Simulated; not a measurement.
# C on a two-dimensional sheet of SnGe of the honeycomb type: a line through an energy map

How does the energy of C on a two-dimensional sheet of SnGe of the honeycomb type (2 atoms of substrate and one adsorbate in a 1 × 1 cell) vary with height of C3 above the plane of Ge1, at position of C3 along the long diagonal of the hexagonal surface cell, from above Ge1 = 3.34 Å?

Method: DFT PBE+D3(BJ), scalar-relativistic, plane waves, PAW.

20 further runs of the same task are left out: 20 set aside as unsound or not needed.

## 1. The structure to begin with

The structure is monoclinic, space group Cm (No. 8). Conventional cell: a = 7.514 Å, b = 4.338 Å, c = 17.777 Å, α = 90.00°, β = 90.00°, γ = 90.00°. Ge (site symmetry m) is surrounded by 2 C at 2.39 Å and 3 Sn at 2.62 Å. C (site symmetry m) is surrounded by 1 Sn at 1.88 Å and 2 Ge at 2.39 Å.

Coordinates:

```
CELL_PARAMETERS angstrom
4.33841 0.00000 0.00000
-2.16920 3.75717 0.00000
0.00000 0.00000 17.77709
ATOMIC_POSITIONS crystal
Ge 0.33333 0.66667 0.26872
Sn 0.66667 0.33333 0.22501
C 0.77778 0.22222 0.31991
```

This is the geometry of the first run shown, built on a cell relaxed beforehand with the same method.

## 2. What is varied

Atoms count from 1 in the order of the input.

C is moved along a line over the surface and along the normal, above a rigid substrate.

The axes are (1) position of C3 along the long diagonal of the hexagonal surface cell, from above Ge1: 9 values from 0.00 to 6.68 Å, periodic; (2) height of C3 above the plane of Ge1: 8 values from −0.30 to 3.71 Å.

Nothing else is relaxed. Points are written as (first, second).

## 3. Point (3.34 Å, 0.91 Å)

A dipole layer in the vacuum cancels the field that periodic copies would set up if the slab's two faces differ.

Contents of input.yaml:

```yaml
crystal:
  lattice:
    - [4.3384064002, 0.0, 0.0]
    - [-2.1692032001, 3.7571701546, 0.0]
    - [0.0, 0.0, 17.7770937328]
  atoms:
    - { symbol: Ge, position: [0.3333333333, 0.6666666667, 0.2687218622] }
    - { symbol: Sn, position: [0.6666666667, 0.3333333333, 0.2250086578] }
    - { symbol: C, position: [0.7777777778, 0.2222222222, 0.3199113319], spin: 2.0 }
basis:
  ecutwfc: 420
kpoints:
  mp_grid: { grid: [6, 6, 1] }
hamiltonian:
  xc: pbe
  pseudopotentials: { kind: paw, paw: { folder: soft_1 } }
  dispersion: d3bj
scf:
  occupations: { method: gaussian, width: 0.05 }
output:
  forces: true
  eigenvalues: true
  populations: true
  write_density: true
  write_potential: true
  elf: true
  volumetric_format: npy
magnetization:
  spin_polarized: true
efield:
  axis: 3
  dipole_correction: true
  ramp_width: 0.04
```

Command:

```console
$ dft run input.yaml --threads 1 --pin off --max-ram 3072MiB --backend cpu --events-out ev --progress --plain --runs-dir out
```

Output (excerpt; [...] marks lines left out):

```text
Warning: RAYON_NUM_THREADS=1 ignored (pool sized by the plan → 1); use --threads N
[...]
Pseudopotentials: kind: paw
Pseudopotential: Ge, paw, valence charge 14, recommended cutoff 420 eV (normal), <dir>
Pseudopotential: Sn, paw, valence charge 14, recommended cutoff 420 eV (normal), <dir>
Pseudopotential: C, paw, valence charge 4, recommended cutoff 420 eV (normal), <dir>
Functional definition: PBE
[...]
Crystal: 3 atoms, lattice volume = 289.769 Å³
Basis set: ecut = 420 eV, 5681 PW (Γ), exchange–correlation on 60×60×240 points (8 copies of the dense FFT grid, shifted against one another)
Bands: 21, of which v1, the nominal top of the filled ones, is band 16 counted from 1 (15 counted from 0)
Symmetry: 2 space group operations
k-points: 13 of 36 (time reversal used)
[...]
Starting moments: Σ|m| = 2 μB on 1 of 3 sites
[...]
SCF iter   1: F=—  HF=-10564.689268 eV  |F-HF|=—  |Δ(HF+E_count)|=         —  Δρ=2.99e-2 (↑1.14e-2 ↓2.99e-2)  dr2=1.16e1  dr2_m=3.49e-1  M=0.632 μB ∫|m|=1.102 μB  β_m=0.30  ethr=3.10e-3  p=0.000 e·Å  D=1.89e-6 V/Å  ΔV_dip=-0.00 eV  dr2_dipole=9.77e-1  V_vac-E_F(+/−)=6.54/6.54 eV  [...]
spin=Collinear: LDOS preconditioning applied to the charge; magnetization (m = ρ↑ − ρ↓) channel mixes plain (no charge-response kernel on spin).
[...]
spin=Collinear: Resta preconditioning applied to the charge; magnetization (m = ρ↑ − ρ↓) channel mixes plain (no charge-response kernel on spin).
[...]
spin-set hold released at iteration 13 (site moments contracting): the magnetisation degrees of freedom join the quasi-Newton model from the next iteration; the mixer history was flushed
[...]
WARN: the starting moments were not kept: the SCF closed with an absolute magnetisation of 4.7e-6 μB, where they sum to 2 μB in size (1 site). That is at most 0.1 of that sum. Measured as dr2_m measures the in/out step, that magnetisation stands 2.6e-12 eV from none, at or under the [...]
WARN: The output density's exchange-correlation potential varies sharply where the density is thin. Do not read a vacuum level from v_tot or v_xc, or from such a field of the output density. On a cell that repeats whose density bears no net charge and no dipole along the vacuum's axis use [...]
this state was not tested for a lower state beside it, because the mixer in use, unlike msr1, does not test its closes by its own steps (another_mixer; see scf.mixing.algorithm and scf.lower_state_search)
SCF converged after 29 iterations
Magnetization: 0.0000 μB (16.0000 up, 16.0000 down)
Absolute magnetization: 0.0000 μB (∫|ρ↑−ρ↓|, with the PAW one-centre terms)
Spin contamination: 0.0000 ħ² per cell (⟨S²⟩ above its minimum at these occupations)
Per-site moments (μB) at R_I (Å): [(-5.634925508369955e-7, 0.985505421680351), (-6.479175639298651e-8, 0.776485409076626), (2.5527687811108583e-7, 0.776485409076626)]
Free energy (F): -10563.670331 eV
[...]
E sigma→0 (E₀):  -10563.670329 eV
Entropy (-TS):   -0.000004 eV (-0.001 meV/atom)
Fermi energy:    -2.572223 eV
Dipole field:    D = -0.102550 V/Å  (p = -0.164219 e·Å, saw-weighted, corrected)
Work function:   Φ+ = 6.3466 eV   Φ− = 4.5235 eV
Levels:          The Fermi level and band energies are counted from a zero that moves with the ramp; work functions are not
[...]
--- Forces (eV/Å), atoms counted from 1 ---
  atom   1  Ge     0.18784686    -0.10845343     2.06364396
  atom   2  Sn    -3.16792906     1.82900469    -5.61877265
  atom   3  C      2.98008272    -1.72055156     3.55512540
[...]
--- Band table (eV; the first three rows and the last of 26) ---
[... band rows left out ...]
[...]
--- Löwdin populations: 3 sites ---
  site symbol       q [e]    m [muB]
     0     Ge     13.8895    -0.0000
     1     Sn     13.4264     0.0000
     2      C      4.5225     0.0000
  spilling = 0.005052 (of n_electrons = 32.000000)
```

It took 58 s on 1 thread of Arm Neoverse V1, shared host; peak memory 0.49 GiB.

Read from this run: gap on the mesh 0.26 eV (a mesh can miss band crossings, so it may be none); dipole along +c -0.164 e·Å per cell.

Per atom:

| atom | Löwdin electrons |
| --- | --- |
| Ge1 | 13.89 |
| Sn2 | 13.43 |
| C3 | 4.52 |

The Löwdin counts miss 0.16 of the 32 electrons, which the atomic orbitals do not span, so they are no charges.

Axes a, b and c in the maps are those of this run's conventional cell (a, b, c = 7.514, 4.338, 17.777 Å).

Density in a lattice plane of the grid's cell (edges 7.51 and 17.78 Å, at 0.000 of the third edge), which holds Ge and Sn and C.

Ten even steps from ' ' (0.00 e/Å³) to '@' (10.67 e/Å³):
```
                    
                    
                    
                    
                    
                    
                    
                    
                    
                    
                    
                    
                ..  
      ..      ....  
      @@::  ::==    
            ::==    
                    
                    
                    
                    
```
Columns run along the first of these edges and rows up along the second, over one cell in 10 and 20 even steps from the bottom left corner. Atoms in the plane (fractional): Ge at (0.33, 0.27), Sn at (0.67, 0.23), C at (0.78, 0.32).

ELF in the same plane.

Values, 12 rows by 6 columns:
```
0.00 0.00 0.00 0.00 0.00 0.00
0.00 0.00 0.00 0.00 0.00 0.00
0.00 0.00 0.00 0.00 0.00 0.00
0.00 0.00 0.00 0.00 0.00 0.00
0.00 0.00 0.00 0.00 0.00 0.00
0.00 0.00 0.00 0.00 0.00 0.01
0.03 0.00 0.01 0.00 0.19 0.58
0.17 0.17 0.53 0.17 0.77 0.85
0.04 0.56 0.24 0.57 0.03 0.42
0.02 0.18 0.22 0.67 0.44 0.45
0.00 0.01 0.01 0.16 0.42 0.04
0.00 0.00 0.00 0.00 0.01 0.00
```
Columns run along the first of these edges and rows up along the second, over one cell in 6 and 12 even steps from the bottom left corner. Atoms in the plane (fractional): Ge at (0.33, 0.27), Sn at (0.67, 0.23), C at (0.78, 0.32).

Both are smooth fields of the valence electrons: close to the nuclei they are not physical.

Maxima of ELF outside the ion cores: 0.95 beside C, off the lines to its neighbours, 0.8 Å from C; 0.89 on the C–Sn line, 0.6 Å from C; 0.78 beside Sn, off the lines to its neighbours, 1.7 Å from Sn.

## 4. The run at (3.34 Å, 1.51 Å)

Changes to input.yaml since step 3:

```diff
@@ -8,3 +8,3 @@
     - { symbol: Sn, position: [0.6666666667, 0.3333333333, 0.2250086578] }
-    - { symbol: C, position: [0.7777777778, 0.2222222222, 0.3199113319], spin: 2.0 }
+    - { symbol: C, position: [0.7777777778, 0.2222222222, 0.3536626305], spin: 2.0 }
 basis:
@@ -23,6 +23,2 @@
   populations: true
-  write_density: true
-  write_potential: true
-  elf: true
-  volumetric_format: npy
 magnetization:
```

Command:

```console
$ dft run input.yaml --threads 1 --pin off --max-ram 3072MiB --backend cpu --events-out ev --progress --plain --runs-dir out
```

Output (excerpt; [...] marks lines left out):

```text
Warning: RAYON_NUM_THREADS=1 ignored (pool sized by the plan → 1); use --threads N
[...]
Pseudopotentials: kind: paw
Pseudopotential: Ge, paw, valence charge 14, recommended cutoff 420 eV (normal), <dir>
Pseudopotential: Sn, paw, valence charge 14, recommended cutoff 420 eV (normal), <dir>
Pseudopotential: C, paw, valence charge 4, recommended cutoff 420 eV (normal), <dir>
Functional definition: PBE
[...]
Crystal: 3 atoms, lattice volume = 289.769 Å³
Basis set: ecut = 420 eV, 5681 PW (Γ), exchange–correlation on 60×60×240 points (8 copies of the dense FFT grid, shifted against one another)
Bands: 21, of which v1, the nominal top of the filled ones, is band 16 counted from 1 (15 counted from 0)
Symmetry: 2 space group operations
k-points: 13 of 36 (time reversal used)
[...]
Starting moments: Σ|m| = 2 μB on 1 of 3 sites
[...]
Per-site moments (μB) at R_I (Å): [(0.0013543518946059448, 1.081804197311619), (7.875757480173176e-5, 1.0043252915205902), (0.5831907592208994, 1.0043252915205902)]
Free energy (F): -10563.875470 eV
[...]
E sigma→0 (E₀):  -10563.873479 eV
Entropy (-TS):   -0.003983 eV (-1.328 meV/atom)
Fermi energy:    -2.621922 eV
Dipole field:    D = -0.096095 V/Å  (p = -0.153883 e·Å, saw-weighted, corrected)
Work function:   Φ+ = 6.3955 eV   Φ− = 4.6872 eV
Levels:          The Fermi level and band energies are counted from a zero that moves with the ramp; work functions are not
[...]
--- Forces (eV/Å), atoms counted from 1 ---
  atom   1  Ge     0.08434504    -0.04869663     1.66429166
  atom   2  Sn    -0.24614147     0.14210984    -0.63032694
  atom   3  C      0.16179960    -0.09341504    -1.03396502
[...]
--- Band table (eV; the first three rows and the last of 26) ---
[... band rows left out ...]
[...]
--- Löwdin populations: 3 sites ---
  site symbol       q [e]    m [muB]
     0     Ge     13.9983     0.0011
     1     Sn     13.6008    -0.0330
     2      C      4.2862     0.8202
  spilling = 0.003586 (of n_electrons = 32.000000)
```

Wall time 44 s (1 thread of Arm Neoverse V1, shared host); peak memory 0.49 GiB.

Read from this run: work function 6.40 eV (top face), 4.69 eV (bottom face); dipole along +c -0.154 e·Å per cell.

## 5. Point (3.34 Å, 2.11 Å)

Changes to input.yaml since step 4:

```diff
@@ -8,3 +8,3 @@
     - { symbol: Sn, position: [0.6666666667, 0.3333333333, 0.2250086578] }
-    - { symbol: C, position: [0.7777777778, 0.2222222222, 0.3536626305], spin: 2.0 }
+    - { symbol: C, position: [0.7777777778, 0.2222222222, 0.3874139292], spin: 2.0 }
 basis:
```

Command:

```console
$ dft run input.yaml --threads 1 --pin off --max-ram 3072MiB --backend cpu --events-out ev --progress --plain --runs-dir out
```

Output (excerpt; [...] marks lines left out):

```text
Warning: RAYON_NUM_THREADS=1 ignored (pool sized by the plan → 1); use --threads N
[...]
Pseudopotentials: kind: paw
Pseudopotential: Ge, paw, valence charge 14, recommended cutoff 420 eV (normal), <dir>
Pseudopotential: Sn, paw, valence charge 14, recommended cutoff 420 eV (normal), <dir>
Pseudopotential: C, paw, valence charge 4, recommended cutoff 420 eV (normal), <dir>
Functional definition: PBE
[...]
Crystal: 3 atoms, lattice volume = 289.769 Å³
Basis set: ecut = 420 eV, 5681 PW (Γ), exchange–correlation on 60×60×240 points (8 copies of the dense FFT grid, shifted against one another)
Bands: 21, of which v1, the nominal top of the filled ones, is band 16 counted from 1 (15 counted from 0)
Symmetry: 2 space group operations
k-points: 13 of 36 (time reversal used)
[...]
Starting moments: Σ|m| = 2 μB on 1 of 3 sites
[...]
Per-site moments (μB) at R_I (Å): [(-0.0232083719174911, 1.081804197311619), (0.014193353549234882, 1.081804197311619), (1.5148429288326681, 1.2397263783311288)]
Free energy (F): -10563.060655 eV
[...]
E sigma→0 (E₀):  -10563.059539 eV
Entropy (-TS):   -0.002232 eV (-0.744 meV/atom)
Fermi energy:    -2.153931 eV
Dipole field:    D = -0.102079 V/Å  (p = -0.163466 e·Å, saw-weighted, corrected)
Work function:   Φ+ = 5.8638 eV   Φ− = 4.0491 eV
Levels:          The Fermi level and band energies are counted from a zero that moves with the ramp; work functions are not
[...]
--- Forces (eV/Å), atoms counted from 1 ---
  atom   1  Ge    -0.04139016     0.02389662     1.09426068
  atom   2  Sn    -0.01244561     0.00718547     0.30470313
  atom   3  C      0.05385459    -0.03109296    -1.39898288
[...]
--- Band table (eV; the first three rows and the last of 26) ---
[... band rows left out ...]
[...]
--- Löwdin populations: 3 sites ---
  site symbol       q [e]    m [muB]
     0     Ge     14.0930    -0.0490
     1     Sn     13.6474     0.0418
     2      C      4.1745     1.8242
  spilling = 0.002658 (of n_electrons = 32.000000)
```

Wall time 28 s (1 thread of Arm Neoverse V1, shared host); peak memory 0.49 GiB.

Read from this run: work function 5.86 eV (top face), 4.05 eV (bottom face); dipole along +c -0.163 e·Å per cell.

(Part 1 of 2 ends here.)
